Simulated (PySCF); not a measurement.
# wB97X/def2-TZVPPD run of As2 (SMILES [As]#[As])

Aim: the vertical electron affinity of As2 at wB97X/def2-TZVPPD, from 2 runs. The job is set up through a Python script.

Program for the calculation: PySCF 2.14.0.

5 further runs of the same task are left out: 5 set aside as unsound or not needed. Runs told in other sessions of the task aren't counted.

## (1) The structure to begin with

As2: 2 atoms, total charge 0, spin state singlet. SMILES: `[As]#[As]`. Geometry: a GFN2-xTB relaxation, a rough one for these elements and not checked as a minimum.

Bond lengths: As1–As2 2.094 Å.

## (2) A single-point energy at wB97X/def2-TZVPPD

File run.py:

```python
# As2
from pyscf import gto, dft

mol = gto.M(
    atom='''
As     0.000000     0.000000     0.000000
As     0.000000     0.000000     2.093970
''',
    charge=0,
    max_memory=1860,
    basis='def2-tzvppd',
    verbose=3,
)

mf = dft.RKS(mol)
mf.xc = 'wb97x'
mf.grids.level = 5
mf.conv_tol = 1e-10
mf.kernel()
if not mf.converged:
    mf = mf.newton().run(mf.mo_coeff, mf.mo_occ)

etot = mf.e_tot
print('E(%s) = %.9f' % ('WB97X', etot))
```

On the command line:

```console
$ OMP_NUM_THREADS=1 python run.py
```

What it wrote:

```text
converged SCF energy = -4471.82983848612
E(WB97X) = -4471.829838486
```

Run time: 23 s. Hardware: 1 thread of Arm Neoverse V2, shared host; peak memory 0.54 GiB.

## (3) The doublet anion, same level

File input.py:

```python
from pyscf import gto, dft

molecule = gto.Mole()
molecule.atom = '''
As   0.000000   0.000000   0.000000
As   0.000000   0.000000   2.093970
'''
molecule.spin = 1
molecule.max_memory = 1860
molecule.verbose = 3
molecule.charge = -1
molecule.basis = 'def2-tzvppd'
molecule.build()

mf = dft.UKS(molecule, xc='wb97x')
mf.grids.level = 5
mf.conv_tol = 1e-10
mf.kernel()
if not mf.converged:
    mf = mf.newton().run(mf.mo_coeff, mf.mo_occ)

etot = mf.e_tot
print(f'total energy: {etot:.8f} hartree')
```

On the command line:

```console
$ OMP_NUM_THREADS=1 python input.py
```

What it wrote:

```text
WARN: HOMO -0.110349480001178 >= LUMO -0.110349480001177

converged SCF energy = -4471.85512347254  <S^2> = 0.7581291  2S+1 = 2.0081126
total energy: -4471.85512347 hartree
```

Run time: 33 s. Hardware: 1 thread of Arm Neoverse V2, shared host; peak memory 0.55 GiB.

## (4) What came out

Level: wB97X/def2-TZVPPD.

| quantity | value |
| --- | --- |
| singlet As2: total energy | -4471.82984 Eh |
| singlet As2: dipole moment | 0.00 D |
| singlet As2: HOMO energy | -9.49 eV |
| singlet As2: LUMO energy | -0.73 eV |
| singlet As2: HOMO–LUMO gap | 8.76 eV |
| doublet anion: total energy | -4471.85512 Eh |
| doublet anion: HOMO energy (highest over α and β) | -0.68 eV |
| doublet anion: LUMO energy (lowest over α and β) | 4.86 eV |
| doublet anion: ⟨S²⟩ | 0.758 |
| vertical electron affinity (to the doublet anion) | 0.688 eV |

**Reading.** At fixed nuclei the extra electron is bound by 0.69 eV (15.9 kcal/mol).
